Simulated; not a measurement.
**LiBH4: further runs on a relaxed guess**

Aim: for this structure of LiBH4, see whether it has a gap, which orbitals make up the states near it and how charge is shared, tighten the relaxation, get the carriers' masses and repeat the electronic structure at other levels of theory.

Method: DFT PBE, scalar-relativistic, plane waves, PAW, unless a step names another level.

**1. The system as given**

The structure is triclinic, space group P1 (No. 1). Conventional cell: a = 4.245 Å, b = 4.256 Å, c = 5.792 Å, α = 87.75°, β = 87.89°, γ = 89.24°. Li (site symmetry 1) has 8 H at 2.06 to 2.25 Å as nearest neighbours. Li (site symmetry 1) is surrounded by 6 H at 1.87 to 2.04 Å and 2 B at 2.45 Å. B (site symmetry 1) is surrounded by 4 H at 1.22 to 1.23 Å. H (site symmetry 1) is surrounded by 1 B at 1.23 Å. H (site symmetry 1) has 1 B at 1.22 Å as nearest neighbours. Only part of the 12 independent sites is listed.

As a file:

```
Li B H
1.0
     4.24531   -0.00906   -0.00930
     0.06526    4.25526   -0.00612
     0.22679    0.23244    5.78319
Li B H
2 2 8
Direct
  0.02411 0.97604 0.99965
  0.44414 0.55316 0.49960
  0.99461 0.49199 0.77337
  0.51057 0.00295 0.22671
  0.03098 0.47497 0.98274
  0.72230 0.84475 0.31314
  0.08831 0.74725 0.69470
  0.55046 0.27932 0.26287
  0.71463 0.46266 0.74200
  0.25357 0.91461 0.30636
  0.14376 0.27854 0.68224
  0.52256 0.97377 0.01662
```

It is the end of an earlier relaxation with the same method, from a generated guess; it is a trial structure. At a tolerance of 0.02 Å it has space group P1 (No. 1); it has 8.71 Å³/atom, an uncorrected energy of -0.32 eV/atom over the elements.

**2. Static run: bands, density of states and charges**

The input, input.yaml:

```yaml
crystal:
  lattice:
    - [4.2453093177, -0.0090592447, -0.0092955937]
    - [0.0652594449, 4.2552567412, -0.0061230611]
    - [0.2267914175, 0.2324391301, 5.7831896867]
  atoms:
    - { symbol: Li, position: [0.0241098935, 0.9760372224, 0.9996548368] }
    - { symbol: Li, position: [0.4441398638, 0.5531636805, 0.4996038986] }
    - { symbol: B, position: [0.9946118037, 0.4919948447, 0.7733700806] }
    - { symbol: B, position: [0.5105664334, 0.0029451139, 0.2267096545] }
    - { symbol: H, position: [0.0309804467, 0.4749652738, 0.982738988] }
    - { symbol: H, position: [0.7222978028, 0.8447453213, 0.3131394971] }
    - { symbol: H, position: [0.0883131254, 0.7472487119, 0.6946993485] }
    - { symbol: H, position: [0.5504638647, 0.2793178611, 0.2628669525] }
    - { symbol: H, position: [0.7146265659, 0.4626619941, 0.7419968955] }
    - { symbol: H, position: [0.253572687, 0.9146098688, 0.3063613463] }
    - { symbol: H, position: [0.14375964, 0.2785390346, 0.682240774] }
    - { symbol: H, position: [0.5225578732, 0.9737710728, 0.0166177276] }
basis:
  ecutwfc: 420
kpoints:
  mp_grid: { grid: [6, 6, 4] }
  band_path:
    path:
      - [[0.0, 0.0, 0.0], [0.0, -0.5, 0.0]]
      - [[-0.5, 0.0, 0.0], [0.0, 0.0, 0.0], [0.0, 0.0, -0.5]]
      - [[-0.5, -0.5, -0.5], [0.0, 0.0, 0.0], [-0.5, 0.0, -0.5]]
      - [[0.0, -0.5, -0.5], [0.0, 0.0, 0.0], [-0.5, -0.5, 0.0]]
    npoints: 10
hamiltonian:
  xc: pbe
scf:
  occupations: { method: gaussian, width: 0.02 }
  n_extra_bands: 30
output:
  forces: true
  stress: true
  eigenvalues: true
  populations: true
  dos: { projected: true, de: 0.02, nscf_kmesh: { grid: [9, 9, 6] } }
  bader: false
```

Command:

```bash
$ dft run input.yaml --threads 1 --pin off --max-ram 2560MiB --backend cpu --events-out ev --progress --plain --runs-dir out
```

What it wrote:

```text
Warning: RAYON_NUM_THREADS=1 ignored (pool sized by the plan → 1); use --threads N
scf.n_extra_bands = 30 over 10 filled bands (N_el = 20.0): the run solves 40 bands
Engine: dft, aarch64-unknown-linux-gnu
Pseudopotentials: kind: paw
Pseudopotential: Li, paw, valence charge 3, recommended cutoff 420 eV (normal), Li.paw
Pseudopotential: B, paw, valence charge 3, recommended cutoff 420 eV (normal), B.paw
Pseudopotential: H, paw, valence charge 1, recommended cutoff 420 eV (normal), H.paw
Functional definition: PBE
  parameter kappa = 0.804
  parameter beta = 0.06672455060314922
  exchange = pbe_x(kappa = kappa, mu = beta*pi^2/3)
  correlation = pbe_c(beta = beta)
Crystal: 12 atoms, lattice volume = 104.491 Å³
Basis set: ecut = 420 eV, 2029 PW (Γ), exchange–correlation on 60×60×80 points (8 copies of the dense FFT grid, shifted against one another)
Bands: 40, of which v1, the nominal top of the filled ones, is band 10 counted from 1 (9 counted from 0)
Symmetry: 1 space group operations
Space group: P1 (ITA 1), of the structure as read, at distance tolerance 4.7e-5 Å
k-points: 76 of 144 (time reversal used)
Non-local potential: Li, projectors of the file, l = 0: 3, l = 1: 2, l = 2: 1
Non-local potential: B, projectors of the file, l = 0: 2, l = 1: 2, l = 2: 1
Non-local potential: H, projectors of the file, l = 0: 2, l = 1: 1
PAW form: soft (Blöchl's): semilocal exchange-correlation on the pseudo side does not see the compensation charge
PAW one-centre angular grid: Li, 110 points (default); XC on 64 Gauss nodes
PAW one-centre angular grid: B, 110 points (default); XC on 64 Gauss nodes
PAW one-centre angular grid: H, 110 points (default); XC on 64 Gauss nodes
Initial density: superposition of atomic densities (neutral atoms: chi_scale 0, normalization atom), corrected by the library's trained network
Initial wavefunctions: pseudopotential atomic-orbital guess
Functional: x = pbe(κ = 0.804, μ = 0.2195149727645171), c = pbe(β = 0.06672455060314922)
SCF iter   1: F=—  HF=-852.026769 eV  |F-HF|=—  |Δ(HF+E_count)|=         —  Δρ=1.38e-3  dr2=1.75e-3  ethr=1.77e-3  ⟨swp⟩=6.4  Hψ=14621  notcnv=0  defer=582
preconditioner: auto → none  [insulator: Δε(μ)=6.154 eV  Ē_g=18.102 eV  σ=0.020 eV  W_gap=1.00  n_scr=14 (ndim 8)  ℏωp=14.5 eV  f_vac=0.031  D(μ)=0.00/eV (n_scr^D=0)  ε∞_Penn≈1.6]
SCF iter   2: F=—  HF=-852.027733 eV  |F-HF|=—  |Δ(HF+E_count)|=   9.64e-4  Δρ=6.53e-4  dr2=3.19e-4  ethr=8.73e-6  ⟨swp⟩=2.7  Hψ=4644  notcnv=0  defer=1707
SCF iter   3: F=—  HF=-852.028259 eV  |F-HF|=—  |Δ(HF+E_count)|=   5.26e-4  Δρ=1.17e-4  dr2=1.22e-5  ethr=1.59e-6  ⟨swp⟩=2.0  Hψ=2510  notcnv=0  defer=1707
SCF iter   4: F=—  HF=-852.028295 eV  |F-HF|=—  |Δ(HF+E_count)|=   3.68e-5  Δρ=2.78e-5  dr2=6.99e-7  ethr=6.10e-8  ⟨swp⟩=2.0  Hψ=2013  notcnv=0  defer=1707
iter 5 did not close the SCF: its close was put off for the readings that it lacked (scf_convergence_deferred on its scf_iter line)
SCF iter   5: F=-852.028297 eV  HF=-852.028297 eV  |F-HF|=1.09e-7  |Δ(HF+E_count)|=   1.31e-6  Δρ=7.72e-6  dr2=5.66e-8  ethr=3.50e-9  ⟨swp⟩=2.0  Hψ=1941  notcnv=0  defer=1707
SCF iter   6: F=-852.028297 eV  HF=-852.028297 eV  |F-HF|=2.77e-9  |Δ(HF+E_count)|=   1.35e-7  Δρ=1.21e-6  dr2=2.13e-9  ethr=2.83e-10  ⟨swp⟩=8.7  Hψ=16866  notcnv=0
SCF 1 converged in 6 iterations: F = -852.028297 eV  dr2 = 2.13e-9
NSCF: frozen V_eff on 74 k-points
NSCF: frozen V_eff on 244 k-points
SCF converged after 6 iterations
Free energy (F): -852.028297 eV
Harris-Foulkes:  -852.028297 eV  (|F-HF|=2.77e-9)
Internal energy: -852.028297 eV  (E = F + TS)
E sigma→0 (E₀):  -852.028297 eV
Fermi energy:    0.549318 eV
--- Per-component energies (eV) ---
  E_band       = -259.264024
  E_kinetic    = 254.504858
  E_local      = -584.699188  (includes V_loc(G=0)·N_el)
  E_nonlocal   = -30.645454
  E_hartree    = 168.299535
  E_xc         = -159.151556
  E_vxc        = -198.351615  (∫ρ·V_xc dr)
  E_paw        = -203.967413  (= ΣΔE_a)
  E_vpaw       = -36.661530  (= ΣTr[D̂ρ^β])
  E_aug_tail   = -0.010457  (compensation charges beyond the density's cutoff)
  E_ewald      = -296.358622
  E_smearing   = -0.000000  (= −TS)
  E_closure    = 0.000000  (closes the sum)
  Σ components = -852.028297   (vs F -852.028297, Δ=0.00e0)
--- Forces (eV/Å), atoms counted from 1 ---
  atom   1  Li    -0.00141046     0.00114481     0.00075469
  atom   2  Li    -0.00002751     0.00014073    -0.00051967
  atom   3  B     -0.00097602    -0.00058191     0.00101934
  atom   4  B      0.00016180     0.00116718     0.00027250
  atom   5  H     -0.00072770    -0.00027366    -0.00102737
  atom   6  H     -0.00150634    -0.00008253    -0.00102248
  atom   7  H     -0.00049484    -0.00222737    -0.00080950
  atom   8  H      0.00021702    -0.00177919     0.00076782
  atom   9  H      0.00126124     0.00048474    -0.00058410
  atom  10  H      0.00302379     0.00088261     0.00030353
  atom  11  H     -0.00024386     0.00038861     0.00058926
  atom  12  H      0.00074899     0.00070032     0.00025390
  max |Σ_I F_I| component: 3.57e-5 eV/Å
--- Stress (GPa, compression-positive) ---
       -0.013635       0.008922       0.000477
        0.008922      -0.004829       0.002352
        0.000477       0.002352      -0.008483
  P = ⅓ Tr σ = -0.0090 GPa (-0.090 kbar)
--- Band table (eV; the first three rows and the last of 76) ---
  k-point 0: bands = ["-45.7648", "-45.6768", "-9.3574", "-8.2351", "-4.1822", "-3.4441", "-3.3090", "-2.9883", "-2.7100", "-2.5223", "3.8358", "4.6253", "4.8340", "5.7206", "6.6959", "7.3192", "8.0594", "9.6615", "9.7248", "10.2979", "10.6746", "10.8081", "12.1081", "12.6127", "12.8460", "12.9607", "13.8130", "14.4250", "14.5103", "16.3505", "17.0514", "17.2861", "18.0093", "18.5999", "19.7163", "19.8671", "19.9255", "20.1203", "20.7399", "21.3478"]
  k-point 1: bands = ["-45.7648", "-45.6768", "-9.2331", "-8.4318", "-3.9770", "-3.3792", "-3.2438", "-3.0823", "-2.8301", "-2.6260", "3.9647", "4.9318", "5.1561", "5.6335", "6.7075", "7.1880", "7.5980", "9.0302", "9.2347", "10.2018", "10.6515", "11.2849", "12.0348", "12.7408", "13.0169", "13.8214", "14.0671", "14.7375", "15.1057", "15.7277", "16.5021", "17.4023", "17.8802", "18.1084", "18.4132", "18.8271", "19.9542", "20.4789", "20.8131", "22.1026"]
  k-point 2: bands = ["-45.7648", "-45.6768", "-8.9884", "-8.7445", "-3.5505", "-3.5237", "-3.2740", "-3.0352", "-2.9132", "-2.8311", "4.4158", "4.9913", "5.5112", "5.6061", "6.2092", "6.9570", "7.8859", "8.4822", "8.8873", "9.5777", "11.0631", "11.2925", "12.3740", "12.7523", "13.9445", "14.1169", "14.5889", "14.8886", "14.9500", "15.4753", "16.3635", "16.5187", "16.8284", "17.4066", "18.2316", "19.7350", "20.2329", "21.0345", "21.4657", "21.8836"]
  k-point 75: bands = ["-45.7645", "-45.6766", "-8.2115", "-8.1979", "-4.5673", "-4.0318", "-3.9805", "-3.8709", "-3.4404", "-3.3845", "4.8145", "4.9755", "7.1116", "7.1885", "7.6566", "7.7185", "7.9826", "8.8039", "9.9577", "10.1360", "11.5085", "11.5935", "11.7588", "11.8213", "12.2379", "13.0838", "14.6132", "15.1704", "15.6388", "16.9308", "17.2983", "17.3763", "17.8897", "18.9898", "19.5752", "19.8949", "20.1601", "20.5623", "20.9511", "21.4328"]
--- Löwdin populations: 12 sites ---
  site symbol       q [e]
     0     Li      2.1238
     1     Li      2.1305
     2      B      3.7526
     3      B      3.7517
     4      H      1.0052
     5      H      1.0099
     6      H      1.0143
     7      H      1.0340
     8      H      1.0336
     9      H      1.0129
    10      H      1.0088
    11      H      1.0056
  spilling = 0.005857 (of n_electrons = 20.000000)
```

Run time: 2 min. Hardware: 1 thread of Arm Neoverse V1, shared host; peak memory 0.74 GiB.

Site by site:

```
atom  Löwdin electrons
 Li1              2.12
 Li2              2.13
  B3              3.75
  B4              3.75
  H5              1.01
  H6              1.01
  H7              1.01
  H8              1.03
  H9              1.03
 H10              1.01
 H11              1.01
 H12              1.01
```

bands.tsv at the labelled points (eV, zero at the valence-band top; the bands nearest the gap):

```
point  band 7  band 8  band 9  band 10  band 11  band 12  band 13  band 14
    Γ   -0.79   -0.47   -0.19     0.00     6.36     7.15     7.36     8.24
    X   -0.97   -0.75   -0.43    -0.25     7.42     8.00     8.49     8.68
    Y   -0.98   -0.74   -0.43    -0.26     7.40     8.01     8.48     8.70
    Γ   -0.79   -0.47   -0.19     0.00     6.36     7.15     7.36     8.24
    Z   -0.75   -0.51   -0.39    -0.31     6.94     7.51     8.03     8.13
    R   -1.46   -1.35   -0.92    -0.86     7.34     7.50     9.63     9.71
    Γ   -0.79   -0.47   -0.19     0.00     6.36     7.15     7.36     8.24
    T   -0.47   -0.39   -0.29    -0.21     7.71     7.82     8.29     8.84
    U   -0.47   -0.38   -0.30    -0.21     7.73     7.83     8.26     8.89
    Γ   -0.79   -0.47   -0.19     0.00     6.36     7.15     7.36     8.24
    V   -1.21   -0.96   -0.84    -0.77     6.14     6.25     8.36     9.04
```

Highest filled and lowest empty level along the path:

```
distance (1/Å)  highest filled (eV)  lowest empty (eV)
          0.00                 0.00               6.36
          0.30                -0.09               6.67
          0.59                -0.21               7.24
          0.81                -0.24               7.34
          1.11                -0.11               6.79
          1.41                -0.01               6.38
          1.64                -0.04               6.38
          1.86                -0.19               6.68
          2.02                -0.86               7.34
          2.48                -0.37               7.19
          2.94                -0.08               6.50
          3.35                -0.05               6.43
          3.71                -0.15               7.28
          4.07                -0.21               7.71
          4.34                -0.17               7.58
          4.70                -0.07               6.57
          5.08                -0.02               6.41
          5.49                -0.30               6.97
          5.91                -0.70               6.21
```

Counts of states by energy window (eV from the valence-band top), total and by projection:

```csv
from,to,total,Li 2s,B 2s,B 2p,H 1s
-6,-5,2.32,0.04,0.94,0.01,1.31
-5,-4,0.00,0.00,0.00,0.00,0.00
-4,-3,0.00,0.00,0.00,0.00,0.00
-3,-2,0.92,0.02,0.01,0.43,0.45
-2,-1,4.27,0.07,0.04,2.04,2.05
-1,0,6.80,0.02,0.02,3.34,3.36
0,1,0.01,0.00,0.00,0.01,0.01
1,2,0.00,0.00,0.00,0.00,0.00
2,3,0.00,0.00,0.00,0.00,0.00
3,4,0.00,0.00,0.00,0.00,0.00
4,5,0.00,0.00,0.00,0.00,0.00
5,6,0.00,0.00,0.00,0.00,0.00
6,7,0.77,0.05,0.05,0.20,0.20
7,8,3.16,0.42,0.26,0.70,0.71
8,9,3.39,0.53,0.20,0.70,0.78
9,10,3.75,0.63,0.15,0.64,0.72
10,11,3.81,0.71,0.12,0.47,0.49
```

A further 6 or so states lie below the table's range.

(Continued in part 2 of 4.)
